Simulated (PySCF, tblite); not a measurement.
**C₈H₁₅Al: geometry, infrared bands and NMR shifts**

Aim: predict the infrared bands and NMR shifts of C₈H₁₅Al (`CC/[C]([AlH2])=C\C1CCC1`).

Programs: tblite 0.8.0 and PySCF 2.14.0, with density-fitted response routines of our own. Each step states its level of theory. These are calculated values for one molecule in the gas phase, unless marked as measured. Atoms are numbered from 0 throughout.

### Step 1. The starting structure

24 atoms, charge 0, multiplicity 1; geometry from: force field or distance geometry start.

Bonds of the start (Å): C0–C1 1.52, C1–C2 1.51, C2–Al3 1.98, C2–C4 1.36, C4–C5 1.52, C5–C6 1.52, C6–C7 1.52, C7–C8 1.52, C8–C5 1.52, C0–H9 1.10, C0–H10 1.11, C0–H11 1.12, C1–H12 1.12, C1–H13 1.10, Al3–H14 1.60, Al3–H15 1.60, C4–H16 1.09, C5–H17 1.11, C6–H18 1.12, C6–H19 1.11, C7–H20 1.12, C7–H21 1.11, C8–H22 1.10, C8–H23 1.11.

### Step 2. Optimising the geometry with GFN2-xTB

Job settings and geometry (Å):

```
{"job": {"kind": "relax", "xc": "GFN2-xTB", "basis": "xTB"}, "charge": 0, "multiplicity": 1}
C      1.996100    -1.436400    -1.443400
C      1.396200    -1.381000    -0.044400
C      1.330000     0.034200     0.473800
Al     2.922600     0.803500     1.363200
C      0.246600     0.833100     0.295500
C     -1.027400     0.377500    -0.401600
C     -1.931200    -0.447400     0.503100
C     -3.000600     0.627800     0.418300
C     -2.098800     1.453000    -0.483400
H      3.013600    -1.019400    -1.441000
H      2.026400    -2.488500    -1.793300
H      1.354800    -0.853900    -2.146000
H      2.041300    -1.983000     0.653400
H      0.408400    -1.873300    -0.034900
H      2.902900     2.314300     1.893500
H      4.223900    -0.104900     1.576200
H      0.297800     1.862700     0.650300
H     -0.843200    -0.103900    -1.387400
H     -1.550100    -0.572400     1.550500
H     -2.240800    -1.403200     0.036500
H     -3.924800     0.274700    -0.105000
H     -3.205600     1.116000     1.393800
H     -2.509500     1.567400    -1.499700
H     -1.840700     2.423000    -0.020500
```

Command:

```console
> OMP_NUM_THREADS=1 python probes_run.py task.json out
```

The driver reads the jobs from task.json and runs them one after another.

Log:

```text
step      E/eV     max force
  0    -701.69211    1.401
  1    -701.83230    0.779
  2    -701.88112    0.479
  3    -701.92586    0.356
  4    -701.93979    0.257
  5    -701.94924    0.174
  6    -701.95522    0.172
  7    -701.95795    0.095
  8    -701.95910    0.054
  9    -701.95975    0.057
 10    -701.96021    0.049
 11    -701.96061    0.044
 12    -701.96101    0.042
 13    -701.96142    0.048
 14    -701.96183    0.044
 15    -701.96224    0.050
 16    -701.96264    0.047
 17    -701.96301    0.041
 18    -701.96336    0.042
 19    -701.96376    0.043
 20    -701.96427    0.049
 21    -701.96484    0.051
 22    -701.96542    0.054
 23    -701.96602    0.058
 24    -701.96670    0.065
 25    -701.96747    0.067
 26    -701.96824    0.061
 27    -701.96901    0.061
 28    -701.96994    0.075
 29    -701.97118    0.087
 30    -701.97268    0.094
 31    -701.97421    0.074
 32    -701.97577    0.086
 33    -701.97763    0.106
 34    -701.97993    0.124
 35    -701.98212    0.111
 36    -701.98348    0.054
 37    -701.98416    0.046
 38    -701.98466    0.046
 39    -701.98523    0.050
 40    -701.98578    0.056
 41    -701.98623    0.054
 42    -701.98660    0.040
 43    -701.98695    0.041
 44    -701.98727    0.030
 45    -701.98753    0.031
 46    -701.98776    0.037
 47    -701.98813    0.050
 48    -701.98865    0.051
 49    -701.98925    0.056
 50    -701.98984    0.051
 51    -701.99044    0.063
 52    -701.99114    0.065
 53    -701.99200    0.062
 54    -701.99291    0.063
 55    -701.99368    0.053
 56    -701.99432    0.060
 57    -701.99495    0.059
 58    -701.99556    0.065
 59    -701.99610    0.054
 60    -701.99655    0.045
 61    -701.99696    0.045
 62    -701.99739    0.045
 63    -701.99787    0.053
 64    -701.99833    0.050
 65    -701.99866    0.034
 66    -701.99885    0.023
 67    -701.99898    0.021
 68    -701.99910    0.025
 69    -701.99921    0.024
 70    -701.99931    0.022
 71    -701.99941    0.025
 72    -701.99953    0.025
 73    -701.99973    0.031
 74    -702.00003    0.034
 75    -702.00038    0.038
 76    -702.00071    0.042
 77    -702.00099    0.046
 78    -702.00125    0.036
 79    -702.00154    0.032
 80    -702.00186    0.027
 81    -702.00204    0.032
 82    -702.00220    0.030
 83    -702.00235    0.029
 84    -702.00254    0.027
 85    -702.00270    0.020
 86    -702.00282    0.021
 87    -702.00293    0.020
 88    -702.00307    0.023
 89    -702.00325    0.032
 90    -702.00347    0.037
 91    -702.00373    0.041
 92    -702.00405    0.037
 93    -702.00449    0.048
 94    -702.00505    0.057
 95    -702.00588    0.068
 96    -702.00690    0.081
 97    -702.00824    0.098
 98    -702.00947    0.094
 99    -702.01105    0.097
100    -702.01213    0.096
101    -702.01327    0.106
102    -702.01433    0.080
103    -702.01639    0.079
104    -702.01744    0.078
105    -702.01933    0.079
106    -702.02081    0.078
107    -702.02214    0.100
108    -702.02339    0.084
109    -702.02424    0.064
110    -702.02510    0.055
111    -702.02595    0.051
112    -702.02657    0.069
113    -702.02708    0.049
114    -702.02758    0.062
115    -702.02832    0.058
116    -702.02887    0.045
117    -702.02929    0.042
118    -702.02969    0.043
119    -702.03016    0.047
120    -702.03058    0.049
121    -702.03092    0.065
122    -702.03117    0.043
123    -702.03148    0.038
124    -702.03177    0.035
125    -702.03202    0.033
126    -702.03242    0.044
127    -702.03287    0.050
128    -702.03346    0.059
129    -702.03411    0.060
130    -702.03484    0.073
131    -702.03328    0.190
132    -702.03634    0.073
133    -702.03729    0.074
134    -702.03674    0.325
135    -702.04180    0.095
136    -702.04332    0.082
137    -702.03703    0.435
138    -702.04586    0.072
139    -702.04734    0.099
140    -702.04429    0.439
141    -702.05128    0.085
142    -702.05279    0.098
143    -702.05528    0.190
144    -702.05658    0.091
145    -702.05750    0.051
146    -702.05855    0.052
147    -702.05935    0.071
148    -702.05996    0.050
149    -702.06058    0.051
150    -702.06113    0.071
151    -702.06166    0.086
152    -702.06222    0.084
153    -702.06302    0.082
154    -702.06407    0.083
155    -702.06495    0.082
156    -702.06575    0.063
157    -702.06672    0.062
158    -702.06752    0.071
159    -702.06798    0.123
160    -702.06903    0.054
161    -702.06982    0.042
162    -702.07106    0.055
163    -702.07217    0.081
164    -702.07345    0.091
165    -702.07475    0.075
166    -702.07589    0.061
167    -702.07662    0.050
168    -702.07729    0.053
169    -702.07782    0.046
170    -702.07820    0.039
171    -702.07864    0.048
172    -702.07925    0.066
173    -702.07993    0.053
174    -702.08070    0.049
175    -702.08148    0.050
176    -702.08216    0.046
177    -702.08265    0.051
178    -702.08298    0.036
179    -702.08326    0.038
180    -702.08349    0.034
181    -702.08372    0.038
182    -702.08397    0.041
183    -702.08428    0.042
184    -702.08457    0.049
185    -702.08486    0.040
186    -702.08520    0.037
187    -702.08562    0.040
188    -702.08598    0.042
189    -702.08627    0.033
190    -702.08643    0.026
191    -702.08653    0.021
192    -702.08661    0.022
193    -702.08667    0.015
194    -702.08672    0.012
195    -702.08677    0.012
196    -702.08680    0.010
```

The steps of the relaxation: (not every step is listed)

| step | energy from step 0 (eV) | largest force (eV/Å) |
| --- | --- | --- |
| 0 | 0.0000 | 1.4009 |
| 1 | -0.1402 | 0.7793 |
| 2 | -0.1890 | 0.4791 |
| 3 | -0.2337 | 0.3556 |
| 4 | -0.2477 | 0.2565 |
| 5 | -0.2571 | 0.1742 |
| 6 | -0.2631 | 0.1721 |
| 7 | -0.2658 | 0.0946 |
| 8 | -0.2670 | 0.0541 |
| 26 | -0.2761 | 0.0614 |
| 44 | -0.2952 | 0.0304 |
| 62 | -0.3053 | 0.0448 |
| 80 | -0.3098 | 0.0271 |
| 98 | -0.3174 | 0.0940 |
| 116 | -0.3368 | 0.0454 |
| 134 | -0.3446 | 0.3252 |
| 152 | -0.3701 | 0.0845 |
| 170 | -0.3861 | 0.0387 |
| 188 | -0.3939 | 0.0424 |
| 191 | -0.3944 | 0.0209 |
| 192 | -0.3945 | 0.0219 |
| 193 | -0.3946 | 0.0153 |
| 194 | -0.3946 | 0.0124 |
| 195 | -0.3947 | 0.0122 |
| 196 | -0.3947 | 0.0103 |

Distances of close pairs at the start and the end, largest changes first:

| bond | before (Å) | after (Å) | change (Å) |
| --- | --- | --- | --- |
| Al3–H15 | 1.601 | 1.553 | -0.048 |
| Al3–H14 | 1.601 | 1.554 | -0.047 |
| C4–C5 | 1.522 | 1.488 | -0.035 |
| C6–H18 | 1.122 | 1.089 | -0.033 |
| C7–H20 | 1.119 | 1.088 | -0.031 |
| C1–H12 | 1.125 | 1.094 | -0.031 |
| C5–C6 | 1.522 | 1.548 | +0.026 |
| C5–C8 | 1.520 | 1.544 | +0.024 |

The next job starts from the end point, and lists it.

### Step 3. Vibrational analysis with GFN2-xTB

Job settings and geometry (Å):

```
{"job": {"kind": "ir", "xc": "GFN2-xTB", "basis": "xTB"}, "charge": 0, "multiplicity": 1}
C      2.799668    -1.688023    -1.115372
C      1.343860    -1.264607    -0.964069
C      1.273559    -0.067255    -0.051520
Al     2.799828     0.862486     0.814886
C      0.135398     0.542512     0.306513
C     -1.262264     0.205175    -0.074829
C     -2.195973    -0.209879     1.088191
C     -3.246176     0.794984     0.596266
C     -2.207538     1.392043    -0.363240
H      3.216062    -1.921032    -0.132779
H      2.903604    -2.558851    -1.759363
H      3.378152    -0.862492    -1.535680
H      0.755776    -2.089445    -0.550453
H      0.924780    -1.017284    -1.944634
H      2.426062     2.067167     1.722260
H      4.313582     0.537774     0.692824
H      0.225232     1.396618     0.986382
H     -1.272234    -0.529918    -0.880763
H     -1.782650     0.048078     2.061625
H     -2.496616    -1.255493     1.097971
H     -4.077941     0.320643     0.078965
H     -3.643595     1.473112     1.348876
H     -2.521268     1.503345    -1.399049
H     -1.801041     2.340106    -0.015450
```

Log:

```text
mode    cm-1     km/mol
  1      16.5      0.08
  2      59.5      0.06
  3      63.6      0.05
  4      91.5      0.04
  5     117.5      1.55
  6     138.2      1.90
  7     142.0      0.34
  8     208.2      0.10
  9     282.3      1.35
 10     291.0      0.98
 11     358.6      2.61
 12     430.9     13.00
 13     489.5      0.20
 14     507.2     85.43
 15     620.0    167.27
 16     654.1      9.54
 17     706.2      1.71
 18     786.2      3.34
 19     796.8    405.79
 20     812.2     10.68
 21     818.7      1.18
 22     855.3      0.13
 23     902.4      1.15
 24     952.4     11.77
 25     988.3      0.18
 26    1036.0      1.60
 27    1039.9      0.09
 28    1057.6      1.20
 29    1066.9      0.57
 30    1079.7      8.86
 31    1092.7      0.40
 32    1124.7      0.08
 33    1168.9      3.72
 34    1186.8      0.01
 35    1197.6      0.75
 36    1226.7      0.59
 37    1239.0      0.04
 38    1245.6      2.44
 39    1247.4      0.15
 40    1262.2      0.06
 41    1280.5      3.41
 42    1306.7      2.17
 43    1330.8      0.90
 44    1399.1      2.89
 45    1470.0      0.16
 46    1473.9      0.07
 47    1474.8      0.07
 48    1475.5      3.51
 49    1477.6      3.56
 50    1495.3      0.12
 51    1635.1     31.33
 52    1741.2    361.44
 53    1755.4    446.61
 54    2877.2     34.79
 55    2930.1     32.49
 56    2947.5     28.78
 57    2969.8     38.46
 58    2973.6     18.20
 59    2979.6     39.58
 60    2993.3      6.83
 61    3001.5      5.00
 62    3010.9     16.91
 63    3013.8     85.06
 64    3016.0     70.32
 65    3019.6    113.28
 66    3027.0     50.16
```

The strongest bands and the atoms that carry them (share of the mass-weighted mode):

| cm⁻¹ | km/mol | atoms |
| --- | --- | --- |
| 507 | 85.4 | H14 44 %, H15 34 % |
| 620 | 167.3 | H15 40 %, H14 39 %, Al3 14 % |
| 797 | 405.8 | H15 42 %, H14 42 % |
| 1741 | 361.4 | H14 95 % |
| 1755 | 446.6 | H15 95 % |
| 3014 | 85.1 | H22 30 %, H23 26 %, H19 21 %, H18 17 % |
| 3016 | 70.3 | H21 45 %, H18 23 %, H23 21 % |
| 3020 | 113.3 | H20 56 %, H22 15 % |

### Step 4. Nuclear shieldings: PBE0/pcSseg-1

Same as in step 3 but for these lines:

```diff
@@ -1,2 +1,2 @@
-{"job": {"kind": "ir", "xc": "GFN2-xTB", "basis": "xTB"}, "charge": 0, "multiplicity": 1}
+{"job": {"kind": "nmr", "xc": "PBE0", "basis": "pcSseg-1"}, "charge": 0, "multiplicity": 1}
 C      2.799668    -1.688023    -1.115372
```

Level: GIAO PBE0/pcSseg-1 NMR shielding, non-relativistic, gas phase.

Log:

```text
coarse grid: 19616 points
cycle   1  E = -555.5679798074  dE =  8.735e-01  |g| = 4.797e-01  |ddm| = 4.389e+00
cycle   2  E = -555.5482959980  dE =  1.968e-02  |g| = 5.586e-01  |ddm| = 1.023e+00
cycle   3  E = -555.6344971603  dE = -8.620e-02  |g| = 5.469e-02  |ddm| = 6.162e-01
cycle   4  E = -555.6350795004  dE = -5.823e-04  |g| = 3.175e-02  |ddm| = 9.202e-02
cycle   5  E = -555.6353129042  dE = -2.334e-04  |g| = 9.895e-03  |ddm| = 3.617e-02
cycle   6  E = -555.6353333938  dE = -2.049e-05  |g| = 4.019e-03  |ddm| = 1.294e-02
cycle   7  E = -555.6353375172  dE = -4.123e-06  |g| = 3.738e-04  |ddm| = 4.250e-03
final grid: 182136 points
cycle   8  E = -555.6912946421  dE = -5.414e-05  |g| = 9.845e-03  |ddm| = 4.579e-02
cycle   9  E = -555.6912827265  dE =  1.192e-05  |g| = 1.196e-02  |ddm| = 2.038e-02
cycle  10  E = -555.6913205386  dE = -3.781e-05  |g| = 5.644e-04  |ddm| = 1.158e-02
cycle  11  E = -555.6913205991  dE = -6.055e-08  |g| = 2.421e-04  |ddm| = 9.350e-04
cycle  12  E = -555.6913206120  dE = -1.283e-08  |g| = 8.765e-05  |ddm| = 2.974e-04
cycle  13  E = -555.6913206136  dE = -1.593e-09  |g| = 3.653e-05  |ddm| = 1.033e-04
cycle  14  E = -555.6913206139  dE = -3.349e-10  |g| = 2.872e-06  |ddm| = 3.474e-05
converged SCF energy = -555.6913206139

GIAO shielding tensors (ppm)
atom      isotropic    diamagn.    paramagn.     s11        s22        s33       span
  0 C      160.138     246.864     -86.726    148.718    159.844    171.851     23.134
  1 C      159.442     245.541     -86.099    152.445    158.637    167.244     14.799
  2 C       19.633     258.927    -239.294    -60.888    -23.165    142.951    203.839
  3 Al     288.090     797.504    -509.415    235.669    271.379    357.221    121.552
  4 C       13.705     256.667    -242.962   -105.593     28.359    118.348    223.941
  5 C      152.220     242.858     -90.639    131.446    157.358    167.854     36.408
  6 C      158.698     248.994     -90.296    143.897    150.131    182.065     38.169
  7 C      169.317     255.922     -86.605    158.589    167.263    182.100     23.512
  8 C      158.670     249.888     -91.218    146.821    148.261    180.927     34.106
  9 H       30.167      29.779       0.388     26.977     28.405     35.121      8.144
 10 H       30.069      27.368       2.702     25.480     27.856     36.872     11.392
 11 H       30.118      29.608       0.509     26.941     28.219     35.192      8.251
 12 H       29.528      32.116      -2.588     24.144     30.706     33.733      9.589
 13 H       29.431      31.727      -2.295     24.207     30.383     33.703      9.496
 14 H       26.572      30.548      -3.976     24.258     25.724     29.734      5.476
 15 H       26.016      29.829      -3.813     23.043     25.252     29.753      6.710
 16 H       24.700      35.507     -10.807     21.797     22.140     30.162      8.365
 17 H       28.355      33.985      -5.631     24.169     27.742     33.153      8.984
 18 H       29.799      31.966      -2.168     27.050     28.743     33.603      6.553
 19 H       29.417      31.195      -1.779     25.994     27.347     34.909      8.916
 20 H       29.682      29.931      -0.249     26.792     27.084     35.170      8.377
 21 H       29.822      29.310       0.512     26.031     26.981     36.455     10.424
 22 H       29.464      30.794      -1.330     26.338     26.892     35.162      8.824
 23 H       29.721      31.836      -2.115     26.980     28.358     33.825      6.846
```

Wall time 1.7 min (1 thread of Arm Neoverse N1, shared host); peak memory 1.1 GiB.

The references, computed at this level on geometries of the same kind, shield at (ppm): 1H TMS 31.72, 13C TMS 186.9, 27Al AlH4- 490.0. Their shielding less the atom's gives the shift. The references are single molecules in the gas phase. Shifts against hydride references such as AlH4− lie on their own scale. Atoms listed in one row are averaged.

| atoms | environment | σ (ppm) | δ (ppm) |
| --- | --- | --- | --- |
| C4 | alkene CH | 13.7 | 173.2 |
| C2 | fully substituted alkene carbon | 19.6 | 167.3 |
| C5 | allylic sp3 CH | 152.2 | 34.7 |
| C6, C8 | sp3 CH2 in a ring | 158.7 | 28.2 |
| C1 | allylic sp3 CH2 | 159.4 | 27.5 |
| C0 | methyl carbon | 160.1 | 26.8 |
| C7 | sp3 CH2 in a ring | 169.3 | 17.6 |
| H16 | hydrogen on an alkene CH | 24.70 | 7.02 |
| H14, H15 | hydrogen on an aluminium bonded to C | 26.29 | 5.42 |
| H17 | hydrogen on an allylic sp3 CH | 28.35 | 3.36 |
| H19, H22 | hydrogen on an sp3 CH2 in a ring | 29.44 | 2.28 |
| H12, H13 | hydrogen on an allylic sp3 CH2 | 29.48 | 2.24 |
| H20 | hydrogen on an sp3 CH2 in a ring | 29.68 | 2.04 |
| H18, H23 | hydrogen on an sp3 CH2 in a ring | 29.76 | 1.96 |
| H21 | hydrogen on an sp3 CH2 in a ring | 29.82 | 1.89 |
| H9, H10, H11 | hydrogen on a methyl carbon | 30.12 | 1.60 |
| Al3 | aluminium bonded to C, 2 H | 288.1 | 201.9 |

The run also stored atomic charges by several schemes (e):

| atoms | Mulliken | IAO | Hirshfeld | ESP fit |
| --- | --- | --- | --- | --- |
| C0 | -0.26 | -0.40 | -0.12 | -0.37 |
| C1 | -0.18 | -0.26 | -0.07 | 0.03 |
| C2 | -0.56 | -0.32 | -0.15 | -0.06 |
| Al3 | 0.76 | 0.67 | 0.48 | 0.87 |
| C4 | 0.02 | -0.11 | -0.04 | -0.87 |
| C5 | -0.35 | -0.12 | -0.02 | 0.78 |
| C6, C8 | -0.12 | -0.26 | -0.07 | -0.26 |
| C7 | -0.23 | -0.27 | -0.07 | -0.08 |

Mayer bond orders: C0–C1 1.06, C1–C2 1.02, C2–Al3 0.86, C2–C4 1.82, C4–C5 0.99, C5–C6 0.99, C6–C7 1.05, C7–C8 1.05, C8–C5 1.00.

Ring of atoms C5, C6, C7, C8: NICS(0) 1.3, NICS(1) 0.3, NICS(1)zz 4.6 ppm (means of both faces).

### Step 5. Summary of results

| quantity | value |
| --- | --- |
| strongest single infrared mode (GFN2-xTB) | 1755 cm⁻¹, 447 km/mol |
| zero-point energy (GFN2-xTB) | 125.0 kcal/mol |
| 13C shifts against TMS (PBE0/pcSseg-1, means over atoms taken as alike) | 173.2, 167.3, 34.7, 28.2, 27.5, 26.8, 17.6 ppm |
| 1H shifts against TMS (PBE0/pcSseg-1, means over atoms taken as alike) | 7.02, 5.42, 3.36, 2.28, 2.24, 2.04, 1.96, 1.89, 1.60 ppm |
| 27Al shifts against AlH4- (PBE0/pcSseg-1) | 201.9 ppm |

What this shows: The optimisation took 196 steps and gained 0.395 eV; among the close pairs (by a distance rule), Al3–H15 changed most, from 1.601 to 1.553 Å. All 66 modes are real, so the xTB geometry is a minimum. The strongest single mode, at 1755 cm⁻¹, moves mainly H15. Unscaled tight-binding wavenumbers are off by several per cent, some by more. Its intensities can rank the bands wrongly. H16 (hydrogen on an alkene CH) lies farthest downfield among hydrogen, at 7.02 ppm; olefinic region. At PBE0/pcSseg-1: Shielding is most anisotropic at C4 (span 224 ppm, paramagnetic term -243 ppm).
